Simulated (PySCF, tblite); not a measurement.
# C5H6BCl3: geometry, infrared bands and NMR shifts

What infrared bands and NMR shifts should C5H6BCl3 (`C=CC/C(Cl)=C\B(Cl)Cl`) show?

Computed with tblite 0.8.0 and PySCF 2.14.0, with density-fitted response routines of our own, on a single molecule in the gas phase. Atoms are numbered from 0 throughout.

### Step 1. Starting geometry

15 atoms, charge 0, multiplicity 1; geometry from: force field or distance geometry start.

Bonds of the start (Å): C0–C1 1.32, C1–C2 1.49, C2–C3 1.51, C3–Cl4 1.74, C3–C5 1.33, C5–B6 1.56, B6–Cl7 1.86, B6–Cl8 1.86, C0–H9 1.10, C0–H10 1.09, C1–H11 1.11, C2–H12 1.10, C2–H13 1.13, C5–H14 1.10.

### Step 2. Relaxing the molecule with GFN2-xTB

What the job is given:

```
{"job": {"kind": "relax", "xc": "GFN2-xTB", "basis": "xTB"}, "charge": 0, "multiplicity": 1}
C     -2.634300    -0.721500    -0.525700
C     -1.321800    -0.790000    -0.463500
C     -0.461500     0.228400     0.208300
C      0.517600     0.870800    -0.743200
Cl    -0.048900     1.721100    -2.150900
C      1.802400     0.736400    -0.436900
B      2.154300    -0.054900     0.865800
Cl     2.435100    -1.881300     0.634200
Cl     3.362700     0.758900     2.019300
H     -3.250900    -1.487300    -1.010400
H     -3.167700     0.127700    -0.087500
H     -0.796800    -1.659700    -0.898700
H     -0.027200    -0.102000     1.160200
H     -1.156100     1.084500     0.461900
H      2.588700     1.177100    -1.066100
```

Command:

```bash
OMP_NUM_THREADS=1 python probes_run.py task.json out
```

One launch serves the whole session: the jobs run in the order shown.

The program printed:

```text
step      E/eV     max force
  0    -778.95075    3.084
  1    -779.26479    2.523
  2    -779.57682    2.129
  3    -779.69034    1.175
  4    -779.75105    0.644
  5    -779.78164    0.544
  6    -779.80275    0.354
  7    -779.81426    0.371
  8    -779.82302    0.262
  9    -779.83016    0.244
 10    -779.83541    0.179
 11    -779.83915    0.189
 12    -779.84199    0.138
 13    -779.84400    0.098
 14    -779.84548    0.083
 15    -779.84665    0.093
 16    -779.84769    0.095
 17    -779.84872    0.090
 18    -779.84981    0.085
 19    -779.85103    0.102
 20    -779.85234    0.106
 21    -779.85367    0.115
 22    -779.85506    0.086
 23    -779.85671    0.106
 24    -779.85881    0.149
 25    -779.86138    0.184
 26    -779.86429    0.205
 27    -779.86722    0.151
 28    -779.87016    0.171
 29    -779.87360    0.181
 30    -779.87798    0.227
 31    -779.88331    0.252
 32    -779.88904    0.224
 33    -779.89476    0.186
 34    -779.89951    0.224
 35    -779.89377    0.552
 36    -779.90733    0.190
 37    -779.91098    0.154
 38    -779.92232    0.190
 39    -779.92568    0.197
 40    -779.93728    0.212
 41    -779.94564    0.271
 42    -779.94513    0.396
 43    -779.95700    0.178
 44    -779.96116    0.168
 45    -779.96626    0.151
 46    -779.96882    0.171
 47    -779.97436    0.151
 48    -779.97739    0.144
 49    -779.97990    0.132
 50    -779.98298    0.142
 51    -779.98689    0.170
 52    -779.99023    0.134
 53    -779.99217    0.137
 54    -779.99411    0.113
 55    -779.99587    0.104
 56    -779.99727    0.075
 57    -779.99796    0.078
 58    -779.99865    0.073
 59    -779.99938    0.078
 60    -780.00008    0.063
 61    -780.00054    0.063
 62    -780.00091    0.063
 63    -780.00131    0.051
 64    -780.00169    0.050
 65    -780.00196    0.045
 66    -780.00216    0.046
 67    -780.00239    0.059
 68    -780.00272    0.076
 69    -780.00309    0.069
 70    -780.00336    0.070
 71    -780.00363    0.049
 72    -780.00388    0.039
 73    -780.00430    0.053
 74    -780.00454    0.041
 75    -780.00471    0.023
 76    -780.00481    0.024
 77    -780.00492    0.027
 78    -780.00503    0.028
 79    -780.00514    0.031
 80    -780.00524    0.030
 81    -780.00534    0.027
 82    -780.00543    0.023
 83    -780.00551    0.023
 84    -780.00562    0.030
 85    -780.00573    0.033
 86    -780.00586    0.028
 87    -780.00598    0.022
 88    -780.00609    0.026
 89    -780.00619    0.023
 90    -780.00628    0.027
 91    -780.00636    0.025
 92    -780.00642    0.020
 93    -780.00648    0.017
 94    -780.00652    0.014
 95    -780.00655    0.014
 96    -780.00659    0.012
 97    -780.00663    0.011
 98    -780.00665    0.011
 99    -780.00667    0.010
100    -780.00669    0.010
101    -780.00671    0.012
102    -780.00675    0.015
103    -780.00681    0.018
104    -780.00688    0.016
105    -780.00696    0.019
106    -780.00706    0.025
107    -780.00723    0.033
108    -780.00758    0.049
109    -780.00810    0.074
110    -780.00892    0.093
111    -780.01051    0.082
112    -780.00617    0.274
113    -780.01191    0.054
114    -780.01236    0.103
115    -780.01320    0.069
116    -780.01366    0.036
117    -780.01395    0.031
118    -780.01417    0.031
119    -780.01428    0.032
120    -780.01447    0.022
121    -780.01455    0.019
122    -780.01459    0.015
123    -780.01462    0.012
124    -780.01466    0.014
125    -780.01468    0.010
126    -780.01470    0.008
```

Step by step: (not every step is listed)

```csv
step,energy from step 0 (eV),largest force (eV/Å)
0,0.0000,3.0838
1,-0.3140,2.5228
2,-0.6261,2.1291
3,-0.7396,1.1752
4,-0.8003,0.6440
5,-0.8309,0.5440
6,-0.8520,0.3539
7,-0.8635,0.3708
8,-0.8723,0.2625
19,-0.9003,0.1017
30,-0.9272,0.2272
41,-0.9949,0.2712
52,-1.0395,0.1337
63,-1.0506,0.0510
74,-1.0538,0.0415
85,-1.0550,0.0330
96,-1.0558,0.0122
107,-1.0565,0.0328
118,-1.0634,0.0310
121,-1.0638,0.0188
122,-1.0638,0.0151
123,-1.0639,0.0121
124,-1.0639,0.0139
125,-1.0639,0.0099
126,-1.0639,0.0083
```

Close pairs (by a distance rule), those that changed most:

```csv
bond,before (Å),after (Å),change (Å)
B6–Cl7,1.862,1.724,-0.138
B6–Cl8,1.858,1.729,-0.130
C2–H13,1.131,1.091,-0.041
C5–B6,1.564,1.539,-0.025
C1–H11,1.105,1.081,-0.024
C0–H9,1.096,1.076,-0.020
C0–H10,1.094,1.078,-0.017
C3–C5,1.328,1.344,+0.016
```

The final coordinates are the input of the step that follows.

### Step 3. Vibrational analysis with GFN2-xTB

What the job is given:

```
{"job": {"kind": "ir", "xc": "GFN2-xTB", "basis": "xTB"}, "charge": 0, "multiplicity": 1}
C     -2.442484    -0.824920    -0.906043
C     -1.253596    -0.819274    -0.336095
C     -0.702287     0.345528     0.444570
C      0.370538     0.993051    -0.367951
Cl    -0.242667     2.109584    -1.530216
C      1.694573     0.766709    -0.325360
B      2.506222    -0.182640     0.574206
Cl     1.833026    -1.305919     1.696222
Cl     4.229329    -0.146141     0.441076
H     -2.799203    -1.673733    -1.463423
H     -3.113703     0.015333    -0.835132
H     -0.585757    -1.664573    -0.423111
H     -0.288008    -0.011488     1.387034
H     -1.498719     1.065015     0.638713
H      2.288323     1.341457    -1.027712
```

The program printed:

```text
mode    cm-1     km/mol
  1      21.5      0.03
  2      32.1      0.15
  3      58.2      0.05
  4     112.5      1.18
  5     132.2      2.43
  6     180.4      0.61
  7     209.2      2.23
  8     243.1      0.21
  9     319.7      1.99
 10     382.1      1.19
 11     436.3      3.42
 12     438.2     13.14
 13     528.6      2.64
 14     573.3     14.90
 15     633.1     11.96
 16     702.5     27.04
 17     778.8     95.86
 18     866.7     19.42
 19     900.5     19.78
 20     909.5      9.34
 21     967.4     39.80
 22     995.5      3.96
 23    1022.0      8.65
 24    1084.9    274.39
 25    1106.1     41.94
 26    1181.4      1.56
 27    1250.5      9.01
 28    1282.3     20.47
 29    1310.3     67.24
 30    1405.7      4.67
 31    1436.6     13.30
 32    1597.8    550.20
 33    1712.6      8.54
 34    2995.2     15.94
 35    3006.3      5.15
 36    3045.4      8.95
 37    3074.9     18.39
 38    3102.0     16.72
 39    3131.8     31.89
```

The strongest bands and the atoms that carry them (share of the mass-weighted mode):

```csv
cm⁻¹,km/mol,atoms
702,27.0,"B6 27 %, C3 23 %, C1 10 %"
779,95.9,"B6 52 %, C5 10 %, C3 10 %"
967,39.8,"C2 38 %, H12 18 %, H9 11 %, C0 10 %"
1085,274.4,"B6 46 %, C5 20 %, H14 17 %"
1106,41.9,"H12 22 %, C2 20 %, C1 16 %"
1310,67.2,"H14 65 %, C3 16 %, C5 10 %"
1598,550.2,"C3 51 %, C5 44 %"
3132,31.9,"H9 67 %, H10 21 %"
```

### Step 4. Shielding tensors: PBE0/pcSseg-1

Same as in step 3 but for these lines:

```diff
@@ -1,2 +1,2 @@
-{"job": {"kind": "ir", "xc": "GFN2-xTB", "basis": "xTB"}, "charge": 0, "multiplicity": 1}
+{"job": {"kind": "nmr", "xc": "PBE0", "basis": "pcSseg-1"}, "charge": 0, "multiplicity": 1}
 C     -2.442484    -0.824920    -0.906043
```

With the program's defaults for keys left out, this is: GIAO PBE0/pcSseg-1 NMR shielding, non-relativistic, gas phase.

The program printed:

```text
coarse grid: 15112 points
cycle   1  E = -1598.7277563802  dE =  1.262e+00  |g| = 4.653e-01  |ddm| = 3.705e+00
cycle   2  E = -1598.6945037733  dE =  3.325e-02  |g| = 6.145e-01  |ddm| = 8.976e-01
cycle   3  E = -1598.7807484848  dE = -8.624e-02  |g| = 1.274e-01  |ddm| = 5.801e-01
cycle   4  E = -1598.7846872717  dE = -3.939e-03  |g| = 4.207e-02  |ddm| = 1.579e-01
cycle   5  E = -1598.7851188387  dE = -4.316e-04  |g| = 1.154e-02  |ddm| = 4.602e-02
cycle   6  E = -1598.7851527203  dE = -3.388e-05  |g| = 3.047e-03  |ddm| = 1.493e-02
cycle   7  E = -1598.7851550363  dE = -2.316e-06  |g| = 1.011e-03  |ddm| = 4.163e-03
final grid: 134720 points
cycle   8  E = -1598.8340237076  dE = -4.469e-05  |g| = 7.776e-03  |ddm| = 3.065e-02
cycle   9  E = -1598.8340177975  dE =  5.910e-06  |g| = 8.648e-03  |ddm| = 1.674e-02
cycle  10  E = -1598.8340373035  dE = -1.951e-05  |g| = 1.894e-03  |ddm| = 1.100e-02
cycle  11  E = -1598.8340380490  dE = -7.455e-07  |g| = 5.552e-04  |ddm| = 2.280e-03
cycle  12  E = -1598.8340381212  dE = -7.217e-08  |g| = 1.345e-04  |ddm| = 4.917e-04
cycle  13  E = -1598.8340381256  dE = -4.431e-09  |g| = 3.787e-05  |ddm| = 1.648e-04
cycle  14  E = -1598.8340381260  dE = -3.806e-10  |g| = 1.087e-05  |ddm| = 4.790e-05
converged SCF energy = -1598.8340381260

GIAO shielding tensors (ppm)
atom      isotropic    diamagn.    paramagn.     s11        s22        s33       span
  0 C       59.293     252.542    -193.249    -53.710     74.414    157.175    210.886
  1 C       45.572     256.487    -210.915    -74.037     57.081    153.673    227.710
  2 C      138.077     246.504    -108.427    118.186    145.040    151.004     32.818
  3 C        4.788     256.090    -251.302   -110.902     20.316    104.950    215.852
  4 Cl     592.874    1147.310    -554.436    394.354    499.110    885.157    490.803
  5 C       53.111     253.427    -200.316    -41.402     64.906    135.829    177.231
  6 B       51.142     190.237    -139.095     25.377     38.582     89.466     64.089
  7 Cl     710.441    1148.730    -438.289    460.718    740.091    930.515    469.798
  8 Cl     672.674    1145.652    -472.978    424.765    739.971    853.287    428.522
  9 H       26.157      28.726      -2.569     23.137     25.102     30.233      7.095
 10 H       26.070      30.433      -4.364     22.014     25.566     30.629      8.615
 11 H       25.672      32.025      -6.353     21.856     24.789     30.372      8.516
 12 H       26.780      30.859      -4.080     21.770     25.856     32.713     10.944
 13 H       28.982      31.032      -2.050     26.122     28.260     32.565      6.443
 14 H       25.137      30.483      -5.347     21.133     22.202     32.075     10.941
```

It took 50 s on 1 thread of Arm Neoverse V1, shared host; peak memory 0.91 GiB.

The references, computed at this level on geometries of the same kind, shield at (ppm): 1H TMS 31.72, 13C TMS 186.9, 11B BF3·OEt2 100.1, 35Cl HCl 950. Their shielding less the atom's gives the shift. The references are single molecules in the gas phase. Atoms listed in one row are averaged.

```csv
atoms,environment,σ (ppm),δ (ppm),δ scaled to CDCl3
C3,fully substituted alkene carbon,4.8,182.1,175.9
C1,alkene CH,45.6,141.4,136.0
C5,alkene CH,53.1,133.8,128.7
C0,terminal =CH2 carbon,59.3,127.6,122.7
C2,allylic sp3 CH2,138.1,48.8,45.8
H14,hydrogen on an alkene CH,25.14,6.58,6.31
H11,hydrogen on an alkene CH,25.67,6.04,5.80
H10,hydrogen on a terminal =CH2 carbon,26.07,5.65,5.43
H9,hydrogen on a terminal =CH2 carbon,26.16,5.56,5.35
"H12, H13",hydrogen on an allylic sp3 CH2,27.88,3.84,3.72
Cl4,chlorine bonded to C,593,357,–
"Cl7, Cl8",chlorine bonded to B,692,258,–
B6,"boron bonded to C, 2 Cl",51.1,48.9,–
```

The scaled column applies a straight-line fit of computed shieldings to shifts measured in CDCl3, with any fitted terms for Cl, Br or S neighbours (root-mean-square error 0.16 ppm for H, 1.9 ppm for C).

Charges from the same density, by scheme (e):

```csv
atoms,Mulliken,IAO,Hirshfeld,ESP fit
C0,-0.13,-0.31,-0.10,-0.47
C1,-0.23,-0.13,-0.04,-0.10
C2,-0.11,-0.28,-0.08,-0.07
C3,-0.23,0.08,0.07,-0.10
Cl4,-0.03,-0.01,0.00,-0.02
C5,-0.19,-0.34,-0.16,-0.06
B6,0.49,0.11,0.15,0.18
"Cl7, Cl8",-0.19,-0.04,-0.05,-0.11
```

Mayer bond orders: C0–C1 1.98, C1–C2 1.01, C2–C3 1.01, C3–Cl4 1.13, C3–C5 1.73, C5–B6 1.06, B6–Cl7 1.12, B6–Cl8 1.12.

The fields below are evaluated on a grid from the run's orbitals.

Frontier orbitals at PBE0/pcSseg-1, with the share of their density that lies nearest to each atom:

```csv
orbital,energy (eV),lies on
HOMO,-7.88,"C5 27 %; Cl4 15 %; C0, C3 about 14 % each"
LUMO,-2.34,B6 33 %; C3 27 %; C5 10 %
```

ELF in a plane through or near 6 of the atoms.

Ten even steps from '0' (0.00) to '9' (0.99):
```
0000000000000000000000000000
0000000000000000000000000000
0000000000000000000000000000
0000000034320000000000000000
0000000167763000000000000000
0000210068874002100000000000
0013772047773069831110000000
0026987436530089955564000000
0037834811310058347575100000
0037653813851015272863000000
0026887448567512576786000000
0003673047258530013797100000
0000330089855642000364000000
0000000199703768730000000000
0000000066008475860000000000
0000000000039817850000000000
0000000000047876310000000000
0000000000013321000000000000
0000000000000000000000000000
0000000000000000000000000000
```
The map spans 13.6 Å across and 10.2 Å up, centred on the molecule. Atoms in the plane (x, y in Å): C0 (2.6, 0.3), C1 (1.4, 0.6), Cl4 (0.2, -2.5), C5 (-1.7, -0.7), Cl8 (-4.2, 0.5), H14 (-2.2, -1.5).

log10 of the density (e/Å³) in the same plane.

Values, 10 rows by 14 columns:
```
-4.0 -4.0 -4.0 -4.0 -4.0 -4.0 -4.0 -4.0 -4.0 -4.0 -4.0 -4.0 -4.0 -4.0
-4.0 -4.0 -4.0 -3.7 -2.7 -2.5 -3.1 -4.0 -4.0 -4.0 -4.0 -4.0 -4.0 -4.0
-4.0 -3.7 -2.8 -2.2 -1.2 -0.9 -1.7 -2.6 -2.6 -2.8 -3.3 -4.0 -4.0 -4.0
-4.0 -2.2 -1.1 -1.0 -0.7 -0.3 -1.3 -1.2 -0.8 -1.4 -1.7 -2.6 -4.0 -4.0
-3.3 -1.5  0.2  0.3 -0.1 -0.6 -1.6 -0.6  0.4  0.1 -0.3 -1.8 -3.6 -4.0
-3.5 -1.7 -0.3 -0.1 -0.4  0.2 -0.3 -0.7 -0.4 -0.1 -0.2 -1.8 -3.6 -4.0
-4.0 -2.8 -1.8 -1.7 -0.5  0.1 -0.1 -0.4 -1.3 -1.5 -1.4 -2.5 -4.0 -4.0
-4.0 -4.0 -4.0 -3.0 -1.7 -1.4 -0.2  1.4 -0.4 -2.1 -3.4 -4.0 -4.0 -4.0
-4.0 -4.0 -4.0 -4.0 -3.5 -2.3 -0.9 -0.4 -1.2 -2.6 -4.0 -4.0 -4.0 -4.0
-4.0 -4.0 -4.0 -4.0 -4.0 -3.6 -2.4 -2.2 -2.7 -4.0 -4.0 -4.0 -4.0 -4.0
```
The map spans 13.6 Å across and 10.2 Å up, centred on the molecule. Atoms in the plane (x, y in Å): C0 (2.6, 0.3), C1 (1.4, 0.6), Cl4 (0.2, -2.5), C5 (-1.7, -0.7), Cl8 (-4.2, 0.5), H14 (-2.2, -1.5).

On the surface of density 0.002 e/bohr³ the electrostatic potential runs from -0.46 V near C0 to 1.01 V near B6.

### Step 5. Results

```
                                                                quantity                                 value
                               strongest single infrared mode (GFN2-xTB)                 1598 cm⁻¹, 550 km/mol
                                            zero-point energy (GFN2-xTB)                         61.7 kcal/mol
                                  13C shifts against TMS (PBE0/pcSseg-1)  182.1, 141.4, 133.8, 127.6, 48.8 ppm
  1H shifts against TMS (PBE0/pcSseg-1, means over atoms taken as alike)      6.58, 6.04, 5.65, 5.56, 3.84 ppm
35Cl shifts against HCl (PBE0/pcSseg-1, means over atoms taken as alike)                          357, 258 ppm
                             11B shifts against BF3·OEt2 (PBE0/pcSseg-1)                              48.9 ppm
                                   surface potential, least and greatest                    -0.46 V and 1.01 V
```

In words: Relaxing lowered the energy by 1.064 eV in 126 steps; the close pair that moved most is B6–Cl7, from 1.862 to 1.724 Å. All 39 modes are real, so the xTB geometry is a minimum. The strongest single mode, at 1598 cm⁻¹, moves mainly C3 and C5. Unscaled tight-binding wavenumbers are off by several per cent, some by more. Its intensities can rank the bands wrongly. At PBE0/pcSseg-1: The widest tensor belongs to Cl4: span 491 ppm, with a paramagnetic part of -554 ppm. At PBE0/pcSseg-1, counted by nearest atom on the grid, the HOMO lies on C5 27 %; Cl4 15 %, the LUMO on B6 33 %; C3 27 %.
